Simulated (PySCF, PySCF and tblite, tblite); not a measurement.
# C6H10O2: a path driven as rotation about a bond, and NMR exchange

Aim: the barrier and rate of rotation about a bond in C6H10O2 (`CC(=O)/C(C)=C(\C)O`), and what it does to NMR lines.

Programs: PySCF 2.14.0 with density-fitted response routines of our own, and tblite 0.8.0. All values are computed, except where a source is named. Atoms count from 0 throughout.

## (1) The molecule as given

18 atoms, charge 0, multiplicity 1; geometry from: force field or distance geometry start.

Bonds of the start (Å): C0–C1 1.50, C0–H10 1.10, C0–H8 1.09, C0–H9 1.09, C1–C3 1.50, C1–O2 1.23, C3–C4 1.49, C3–C5 1.35, C4–H11 1.09, C4–H12 1.10, C4–H13 1.08, C5–C6 1.50, C5–O7 1.40, C6–H14 1.10, C6–H15 1.08, C6–H16 1.09, O7–H17 0.97.

## (2) GFN2-xTB relaxation, start minimum

The job: settings as JSON, then the geometry in Å.

```
{"job": {"xc": "GFN2-xTB", "basis": "xTB", "kind": "relax"}, "charge": 0, "multiplicity": 1}
C     -1.968500    -0.952400     0.718600
C     -0.825600    -0.899600    -0.252900
O     -0.560900    -1.840500    -0.999200
C     -0.005800     0.356800    -0.285000
C     -0.768200     1.557100    -0.716000
C      1.299600     0.281700     0.038600
C      2.032300    -0.956700     0.479400
O      2.143600     1.392500     0.032800
H     -1.857300    -0.199200     1.504800
H     -2.010000    -1.933200     1.203200
H     -2.911600    -0.772200     0.175400
H     -0.128000     2.316000    -1.173500
H     -1.513600     1.291600    -1.474300
H     -1.290400     2.009400     0.120000
H      2.655700    -0.726600     1.354900
H      2.678300    -1.316800    -0.309700
H      1.367000    -1.771400     0.782300
H      1.654800     2.169800    -0.268000
```

Run with:

```
> OMP_NUM_THREADS=1 python ens_run.py task.json out
```

This one command runs the whole study; its stages follow in the order run.

Log:

```text
step      E/eV     max force
  0    -708.71187    1.772
  1    -708.75250    1.956
  2    -708.77986    0.339
  3    -708.78658    0.242
  4    -708.79740    0.158
  5    -708.80107    0.178
  6    -708.80384    0.118
  7    -708.80579    0.101
  8    -708.80747    0.080
  9    -708.80890    0.085
 10    -708.81039    0.105
 11    -708.81195    0.103
 12    -708.81365    0.104
 13    -708.81549    0.111
 14    -708.81755    0.114
 15    -708.81984    0.115
 16    -708.82235    0.123
 17    -708.82505    0.151
 18    -708.82796    0.170
 19    -708.83129    0.190
 20    -708.83546    0.186
 21    -708.84078    0.220
 22    -708.84708    0.262
 23    -708.85382    0.225
 24    -708.86069    0.259
 25    -708.86799    0.208
 26    -708.87587    0.226
 27    -708.88232    0.424
 28    -708.84720    1.992
 29    -708.89285    0.309
 30    -708.89757    0.276
 31    -708.91620    0.329
 32    -708.92223    0.219
 33    -708.92904    0.203
 34    -708.93517    0.167
 35    -708.94116    0.190
 36    -708.94649    0.200
 37    -708.95220    0.157
 38    -708.95631    0.139
 39    -708.95949    0.116
 40    -708.96190    0.101
 41    -708.96379    0.097
 42    -708.96537    0.108
 43    -708.96711    0.100
 44    -708.96924    0.120
 45    -708.97157    0.108
 46    -708.97363    0.112
 47    -708.97522    0.132
 48    -708.97657    0.103
 49    -708.97786    0.075
 50    -708.97880    0.057
 51    -708.97931    0.054
 52    -708.97980    0.057
 53    -708.98028    0.059
 54    -708.98080    0.049
 55    -708.98125    0.043
 56    -708.98160    0.045
 57    -708.98194    0.046
 58    -708.98242    0.056
 59    -708.98307    0.070
 60    -708.98377    0.071
 61    -708.98438    0.057
 62    -708.98492    0.056
 63    -708.98556    0.076
 64    -708.98632    0.059
 65    -708.98724    0.055
 66    -708.98791    0.064
 67    -708.98843    0.059
 68    -708.98914    0.056
 69    -708.99026    0.062
 70    -708.99157    0.078
 71    -708.99281    0.072
 72    -708.99393    0.065
 73    -708.99513    0.073
 74    -708.99611    0.086
 75    -708.99730    0.095
 76    -708.99812    0.062
 77    -708.99888    0.051
 78    -708.99923    0.047
 79    -709.00012    0.066
 80    -709.00070    0.068
 81    -709.00142    0.060
 82    -709.00199    0.046
 83    -709.00239    0.040
 84    -709.00270    0.061
 85    -709.00303    0.042
 86    -709.00346    0.031
 87    -709.00369    0.030
 88    -709.00396    0.047
 89    -709.00422    0.049
 90    -709.00454    0.038
 91    -709.00488    0.037
 92    -709.00524    0.047
 93    -709.00560    0.046
 94    -709.00598    0.047
 95    -709.00643    0.052
 96    -709.00698    0.054
 97    -709.00766    0.059
 98    -709.00848    0.066
 99    -709.00933    0.065
100    -709.00849    0.186
101    -709.01067    0.075
102    -709.01131    0.065
103    -709.01336    0.121
104    -709.01419    0.083
105    -709.01494    0.065
106    -709.01676    0.075
107    -709.01751    0.077
108    -709.01862    0.073
109    -709.01930    0.076
110    -709.01999    0.066
111    -709.02053    0.105
112    -709.02123    0.052
113    -709.02191    0.042
114    -709.02223    0.046
115    -709.02259    0.039
116    -709.02282    0.035
117    -709.02306    0.035
118    -709.02334    0.038
119    -709.02376    0.053
120    -709.02434    0.059
121    -709.02497    0.056
122    -709.02554    0.056
123    -709.02581    0.064
124    -709.02622    0.056
125    -709.02650    0.041
126    -709.02694    0.032
127    -709.02722    0.038
128    -709.02766    0.047
129    -709.02812    0.050
130    -709.02873    0.049
131    -709.02930    0.045
132    -709.02943    0.116
133    -709.03007    0.046
134    -709.03034    0.035
135    -709.03070    0.041
136    -709.03094    0.029
137    -709.03124    0.025
138    -709.03143    0.029
139    -709.03156    0.031
140    -709.03166    0.025
141    -709.03173    0.016
142    -709.03175    0.007
143    -709.03176    0.007
144    -709.03177    0.005
145    -709.03178    0.005
146    -709.03178    0.004
147    -709.03178    0.003
148    -709.03178    0.003
149    -709.03179    0.004
150    -709.03179    0.003
151    -709.03179    0.003
```

The energy fell by 0.320 eV, and the atoms moved 0.70 Å (root mean square).

## (3) Relaxed scan, rotation

The job: settings as JSON, then the geometry in Å.

```
{"job": {"xc": "GFN2-xTB", "basis": "xTB", "coordinate": [["t", [3, 5, 7, 17], 0.5], ["t", [6, 5, 7, 17], 0.5]], "kind": "drive"}, "charge": 0, "multiplicity": 1}
C     -2.242338    -0.902902     0.240099
C     -0.730812    -0.996765     0.163833
O     -0.185369    -2.077325     0.302204
C      0.004450     0.247552    -0.053514
C     -0.735548     1.534844    -0.340584
C      1.359555     0.264521     0.043220
C      2.232522    -0.915486     0.293099
O      2.078663     1.400889    -0.068491
H     -2.551405    -0.136243     0.946014
H     -2.630256    -1.867221     0.558613
H     -2.655640    -0.671720    -0.739867
H     -0.240223     2.101114    -1.132128
H     -1.745376     1.338919    -0.681231
H     -0.798673     2.164281     0.549875
H      3.261245    -0.576825     0.386422
H      2.146616    -1.629030    -0.523485
H      1.920559    -1.436747     1.195460
H      1.503273     2.164461    -0.208123
```

Log:

```text
point  coordinate     E/eV
  0    -74.200     -709.00998
  1    -59.500     -708.95585
  2    -44.600     -708.87726
  3    -29.500     -708.80963
  4    -14.200     -708.75657
  5      1.200     -708.74766
  6     16.500     -708.77973
  7     31.700     -708.84063
  8     46.700     -708.91563
  9     61.600     -708.97644
 10     76.300     -709.01488
 11     91.100     -709.02889
```

The highest point is number 5, 6.0 kcal/mol above the first.

## (4) Nudged elastic band, leg 1

The job, as its differences from that of step 3:

```diff
@@ -1,2 +1,2 @@
-{"job": {"xc": "GFN2-xTB", "basis": "xTB", "coordinate": [["t", [3, 5, 7, 17], 0.5], ["t", [6, 5, 7, 17], 0.5]], "kind": "drive"}, "charge": 0, "multiplicity": 1}
+{"job": {"xc": "GFN2-xTB", "basis": "xTB", "kind": "neb"}, "charge": 0, "multiplicity": 1}
 C     -2.242338    -0.902902     0.240099
```

Log:

```text
image   E - E0 / eV
  0       0.0000
  1       0.0073
  2       0.1327
  3       0.2863
  4       0.1499
  5       0.0203
  6       0.0021
```

The highest point is number 3, 6.6 kcal/mol above the first.

## (5) Saddle search, leg 1

The job: settings as JSON, then the geometry in Å.

```
{"job": {"xc": "GFN2-xTB", "basis": "xTB", "kind": "saddle"}, "charge": 0, "multiplicity": 1}
C     -2.260041    -0.900712     0.225279
C     -0.750849    -0.988848     0.194402
O     -0.189537    -2.037031     0.446819
C     -0.031911     0.251165    -0.137479
C     -0.812317     1.494792    -0.463659
C      1.318128     0.290469    -0.120289
C      2.220262    -0.862526     0.166913
O      1.973055     1.467552    -0.428774
H     -2.589875    -0.074792     0.849595
H     -2.659831    -1.834821     0.611603
H     -2.640409    -0.746054    -0.782366
H     -0.155936     2.222597    -0.933935
H     -1.627419     1.277169    -1.147946
H     -1.233126     1.939395     0.438893
H      3.256479    -0.534997     0.121940
H      2.058528    -1.659726    -0.556103
H      2.000822    -1.286475     1.145591
H      2.123977     1.982843     0.369517
```

Log:

```text
step      E/eV     max force
  0    -708.74549   0.0251
  1    -708.74745   0.1372
  2    -708.74679   0.0337
  3    -708.74778   0.0310
  4    -708.74849   0.0649
  5    -708.74828   0.0137
  6    -708.74875   0.0160
  7    -708.74891   0.0271
  8    -708.74899   0.0145
  9    -708.74875   0.0763
 10    -708.74902   0.0151
 11    -708.74905   0.0024
lowest wavenumbers (cm-1): -475.3 40.6 127.2 134.6 159.1 212.6
```

Point group C1; 1 imaginary mode, 475i cm⁻¹, carried by H17. Steps downhill from it reached both ends.

## (6) Shieldings, start: PBE0/pcSseg-1

The job: settings as JSON, then the geometry in Å.

```
{"job": {"kind": "nmr", "xc": "PBE0", "basis": "pcSseg-1", "pop": false}, "charge": 0, "multiplicity": 1}
C     -2.242338    -0.902902     0.240099
C     -0.730812    -0.996765     0.163833
O     -0.185369    -2.077325     0.302204
C      0.004450     0.247552    -0.053514
C     -0.735548     1.534844    -0.340584
C      1.359555     0.264521     0.043220
C      2.232522    -0.915486     0.293099
O      2.078663     1.400889    -0.068491
H     -2.551405    -0.136243     0.946014
H     -2.630256    -1.867221     0.558613
H     -2.655640    -0.671720    -0.739867
H     -0.240223     2.101114    -1.132128
H     -1.745376     1.338919    -0.681231
H     -0.798673     2.164281     0.549875
H      3.261245    -0.576825     0.386422
H      2.146616    -1.629030    -0.523485
H      1.920559    -1.436747     1.195460
H      1.503273     2.164461    -0.208123
```

Log:

```text
coarse grid: 14888 points
cycle   1  E = -384.3575736281  dE =  1.180e+00  |g| = 9.617e-01  |ddm| = 3.818e+00
cycle   2  E = -383.9049008455  dE =  4.527e-01  |g| = 1.785e+00  |ddm| = 3.492e+00
cycle   3  E = -384.5256815462  dE = -6.208e-01  |g| = 2.854e-01  |ddm| = 2.853e+00
cycle   4  E = -384.5420760402  dE = -1.639e-02  |g| = 7.957e-02  |ddm| = 3.132e-01
cycle   5  E = -384.5430542777  dE = -9.782e-04  |g| = 3.023e-02  |ddm| = 7.872e-02
cycle   6  E = -384.5432425735  dE = -1.883e-04  |g| = 5.707e-03  |ddm| = 2.866e-02
cycle   7  E = -384.5432484891  dE = -5.916e-06  |g| = 1.742e-03  |ddm| = 6.264e-03
final grid: 143384 points
cycle   8  E = -384.6110945949  dE = -3.223e-05  |g| = 1.496e-02  |ddm| = 4.216e-02
cycle   9  E = -384.6109909859  dE =  1.036e-04  |g| = 2.764e-02  |ddm| = 3.776e-02
cycle  10  E = -384.6111376176  dE = -1.466e-04  |g| = 2.997e-03  |ddm| = 2.738e-02
cycle  11  E = -384.6111394122  dE = -1.795e-06  |g| = 4.505e-04  |ddm| = 2.816e-03
cycle  12  E = -384.6111394406  dE = -2.844e-08  |g| = 2.012e-04  |ddm| = 4.828e-04
cycle  13  E = -384.6111394479  dE = -7.301e-09  |g| = 5.039e-05  |ddm| = 2.214e-04
cycle  14  E = -384.6111394485  dE = -5.347e-10  |g| = 1.935e-05  |ddm| = 6.728e-05
converged SCF energy = -384.6111394485

GIAO shielding tensors (ppm)
atom      isotropic    diamagn.    paramagn.     s11        s22        s33       span
  0 C      154.186     254.159     -99.973    136.949    142.740    182.867     45.918
  1 C      -12.137     245.211    -257.348    -93.498    -40.616     97.702    191.200
  2 O     -290.370     404.440    -694.810   -872.990   -336.875    338.756   1211.746
  3 C       80.274     270.393    -190.119     -4.414    100.857    144.379    148.793
  4 C      174.564     248.438     -73.873    165.557    173.246    184.891     19.333
  5 C        9.775     255.728    -245.953    -95.076     15.756    108.646    203.722
  6 C      161.297     247.490     -86.193    150.062    153.753    180.075     30.013
  7 O      171.304     389.922    -218.619    111.144    162.107    240.660    129.516
  8 H       29.468      31.396      -1.928     25.654     30.279     32.472      6.818
  9 H       29.622      29.501       0.121     26.195     28.150     34.520      8.325
 10 H       29.265      30.767      -1.502     25.608     29.346     32.840      7.232
 11 H       30.130      32.004      -1.874     25.571     29.451     35.367      9.796
 12 H       29.476      31.949      -2.474     24.467     29.022     34.937     10.470
 13 H       29.902      31.073      -1.170     26.048     27.250     36.409     10.360
 14 H       29.771      28.131       1.640     24.980     29.314     35.019     10.039
 15 H       28.942      29.844      -0.902     24.990     27.498     34.339      9.349
 16 H       28.822      30.077      -1.255     24.874     28.179     33.412      8.538
 17 H       26.529      35.076      -8.548     18.128     27.378     34.081     15.953
```

It took 45 s on 1 thread of Intel Xeon Platinum 8375C at 2.90GHz, shared host; peak memory 0.85 GiB.

Key values: HOMO -6.69 eV, LUMO -0.82 eV; dipole 3.48 D.

## (7) Shieldings, saddle of leg 1: PBE0/pcSseg-1

The job: settings as JSON, then the geometry in Å.

```
{"job": {"kind": "nmr", "xc": "PBE0", "basis": "pcSseg-1", "pop": false}, "charge": 0, "multiplicity": 1}
C     -2.258640    -0.906491     0.189278
C     -0.749726    -0.971782     0.253637
O     -0.190559    -1.997496     0.590296
C     -0.028484     0.261499    -0.100812
C     -0.816395     1.500222    -0.425445
C      1.321686     0.287010    -0.125873
C      2.219168    -0.872412     0.150954
O      1.986883     1.445988    -0.478532
H     -2.636808    -0.110950     0.826162
H     -2.667847    -1.858603     0.517251
H     -2.581004    -0.712725    -0.831304
H     -0.146992     2.284099    -0.769720
H     -1.539008     1.303638    -1.213942
H     -1.357061     1.859380     0.449966
H      3.251136    -0.583103    -0.034533
H      1.954731    -1.721147    -0.476070
H      2.105094    -1.203872     1.182343
H      2.133827     1.996745     0.296344
```

Log:

```text
coarse grid: 14888 points
cycle   1  E = -384.3399481035  dE =  1.152e+00  |g| = 9.809e-01  |ddm| = 3.818e+00
cycle   2  E = -383.8996576100  dE =  4.403e-01  |g| = 1.786e+00  |ddm| = 3.231e+00
cycle   3  E = -384.5133981651  dE = -6.137e-01  |g| = 2.878e-01  |ddm| = 2.595e+00
cycle   4  E = -384.5299915408  dE = -1.659e-02  |g| = 7.861e-02  |ddm| = 3.132e-01
cycle   5  E = -384.5309290548  dE = -9.375e-04  |g| = 2.953e-02  |ddm| = 8.572e-02
cycle   6  E = -384.5311108807  dE = -1.818e-04  |g| = 6.199e-03  |ddm| = 2.915e-02
cycle   7  E = -384.5311174046  dE = -6.524e-06  |g| = 2.966e-03  |ddm| = 6.777e-03
final grid: 143384 points
cycle   8  E = -384.5999051410  dE = -3.949e-05  |g| = 1.452e-02  |ddm| = 4.907e-02
cycle   9  E = -384.5998046624  dE =  1.005e-04  |g| = 2.680e-02  |ddm| = 3.680e-02
cycle  10  E = -384.5999478070  dE = -1.431e-04  |g| = 2.931e-03  |ddm| = 2.648e-02
cycle  11  E = -384.5999494892  dE = -1.682e-06  |g| = 4.455e-04  |ddm| = 2.729e-03
cycle  12  E = -384.5999495207  dE = -3.153e-08  |g| = 2.323e-04  |ddm| = 5.182e-04
cycle  13  E = -384.5999495327  dE = -1.201e-08  |g| = 6.538e-05  |ddm| = 2.573e-04
cycle  14  E = -384.5999495336  dE = -8.919e-10  |g| = 1.660e-05  |ddm| = 7.865e-05
converged SCF energy = -384.5999495336

GIAO shielding tensors (ppm)
atom      isotropic    diamagn.    paramagn.     s11        s22        s33       span
  0 C      154.384     253.683     -99.300    138.193    139.873    185.085     46.893
  1 C      -16.391     245.997    -262.387    -98.629    -49.265     98.721    197.350
  2 O     -326.857     404.349    -731.206   -956.339   -365.673    341.440   1297.778
  3 C       61.052     268.273    -207.221    -37.943     80.114    140.984    178.927
  4 C      171.141     247.093     -75.952    162.161    170.791    180.470     18.309
  5 C        9.788     253.846    -244.057    -95.741     26.084     99.022    194.763
  6 C      157.607     248.114     -90.507    144.242    148.470    180.109     35.867
  7 O      208.214     390.821    -182.608    155.063    211.597    257.982    102.919
  8 H       29.360      30.829      -1.469     25.444     30.308     32.327      6.883
  9 H       29.634      29.163       0.471     26.163     28.143     34.597      8.434
 10 H       29.322      30.596      -1.274     25.714     29.626     32.626      6.912
 11 H       28.699      31.069      -2.369     23.289     29.612     33.197      9.907
 12 H       29.960      30.681      -0.722     25.772     28.376     35.731      9.959
 13 H       30.182      30.719      -0.537     26.643     27.787     36.117      9.473
 14 H       29.674      28.779       0.895     25.163     29.371     34.489      9.326
 15 H       28.662      30.238      -1.575     24.840     28.032     33.115      8.276
 16 H       28.985      30.360      -1.375     25.244     27.778     33.934      8.690
 17 H       29.199      33.245      -4.047     23.158     24.881     39.558     16.401
```

Run time: 63 s. Hardware: 1 thread of Intel Xeon Platinum 8375C at 2.90GHz, shared host; peak memory 0.86 GiB.

In short: HOMO -7.01 eV, LUMO -1.17 eV; dipole 2.75 D.

The fields below are evaluated on a grid from the run's orbitals.

Frontier orbitals at PBE0/pcSseg-1, with the share of their density that lies nearest to each atom:

```tsv
orbital	energy (eV)	lies on
HOMO	-7.01	O2 65 %; C0, C1, C3 about 8 % each
LUMO	-1.17	C1, C5 about 26 % each; O2 19 %; C3 10 %
```

ELF in a plane through or near 11 of the atoms.

Values, 10 rows by 14 columns:
```
0.00 0.00 0.00 0.00 0.00 0.00 0.00 0.00 0.00 0.00 0.00 0.00 0.00 0.00
0.00 0.00 0.00 0.00 0.00 0.00 0.01 0.03 0.00 0.00 0.00 0.00 0.00 0.00
0.00 0.00 0.00 0.00 0.04 0.04 0.79 0.98 0.23 0.04 0.00 0.00 0.00 0.00
0.00 0.00 0.00 0.23 0.74 0.79 0.29 0.91 0.26 0.39 0.02 0.00 0.00 0.00
0.00 0.00 0.00 0.25 0.68 0.64 0.69 0.58 0.53 0.03 0.07 0.03 0.00 0.00
0.00 0.00 0.94 0.97 0.62 0.80 0.59 0.78 0.59 0.53 0.66 0.13 0.01 0.00
0.00 0.00 0.85 0.91 0.24 0.50 0.13 0.66 0.34 0.66 0.94 0.54 0.01 0.00
0.00 0.00 0.01 0.04 0.21 0.07 0.77 0.68 0.82 0.06 0.99 0.86 0.00 0.00
0.00 0.00 0.00 0.00 0.00 0.00 0.09 0.32 0.39 0.00 0.02 0.00 0.00 0.00
0.00 0.00 0.00 0.00 0.00 0.00 0.00 0.00 0.00 0.00 0.00 0.00 0.00 0.00
```
The map spans 11.6 Å across and 10.0 Å up, centred on the molecule. Atoms in the plane (x, y in Å): C0 (2.3, -0.8), C1 (0.8, -1.0), O2 (0.3, -2.1), C3 (0.0, 0.3), C4 (0.7, 1.6), C5 (-1.3, 0.2), C6 (-2.2, -1.0), O7 (-2.1, 1.4), H9 (2.8, -1.8), H11 (0.0, 2.4), H14 (-3.2, -0.7).

On the surface of density 0.002 e/bohr³ the electrostatic potential runs from -1.77 V near O2 to 2.47 V near H17.

[end of part 1 of 2]
